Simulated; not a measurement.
# In2Ag: the cost of one run

Computed with an electronic-structure code (DFT PBEsol, scalar-relativistic, plane waves, PAW, unless a step's input says otherwise).

1 further run of the same task is left out (set aside as unsound or not needed).

**1. The starting structure**

The structure is tetragonal, space group I4/mcm (No. 140). The conventional cell has a = 5.992 Å, b = 5.992 Å, c = 4.829 Å, α = 90.00°, β = 90.00°, γ = 90.00°. Around Al (site symmetry m2m) lie 4 Cu at 2.56 Å and 3 Al at 2.70 to 2.86 Å. Cu (site symmetry 422) is surrounded by 2 Cu at 2.41 Å and 8 Al at 2.56 Å.

Coordinates:

```
Al Cu
1.0
    -2.99618    2.99618    2.41435
     2.99618   -2.99618    2.41435
     2.99618    2.99618   -2.41435
Al Cu
4 2
Direct
  0.84066 0.65934 0.50000
  0.65934 0.15934 0.81868
  0.34066 0.84066 0.18132
  0.15934 0.34066 0.50000
  0.25000 0.25000 0.00000
  0.75000 0.75000 0.00000
```

It goes back to an entry of the Materials Project.

This cell was relaxed beforehand with the same method: volume 14.45 Å³/atom, gap on the mesh none (metal).

**2. The substitution Al → In, Cu → Ag**

In2Ag starts from the relaxed positions of Al2Cu, with all lengths scaled by 1.097, a guess from tabulated radii.

**3. Quick check of gap, pressure and forces (In2Ag)**

Contents of input.yaml:

```yaml
crystal:
  lattice:
    - [-3.2863554541, 3.2863554541, 2.6481813688]
    - [3.2863554541, -3.2863554541, 2.6481813688]
    - [3.2863554541, 3.2863554541, -2.6481813688]
  atoms:
    - { symbol: In, position: [0.8406606826, 0.6593393174, 0.5] }
    - { symbol: In, position: [0.6593393174, 0.1593393174, 0.8186786349] }
    - { symbol: In, position: [0.3406606826, 0.8406606826, 0.1813213651] }
    - { symbol: In, position: [0.1593393174, 0.3406606826, 0.5] }
    - { symbol: Ag, position: [0.25, 0.25, 0.0] }
    - { symbol: Ag, position: [0.75, 0.75, 0.0] }
basis:
  ecutwfc: 420
kpoints:
  mp_grid: { grid: [4, 4, 4] }
hamiltonian:
  xc: pbesol
scf:
  occupations: { method: gaussian, width: 0.1 }
output:
  forces: true
  stress: true
  eigenvalues: true
```

Run with:

```
dft run input.yaml --threads 1 --pin off --max-ram 2560MiB --backend cpu --events-out ev --progress --plain --runs-dir out
```

**Question.** How long does this run take on 1 thread of Intel Xeon 6975P-C (Granite Rapids), shared host, and how much memory does it need?

About 2.4 s, with a peak of 0.44 GiB.
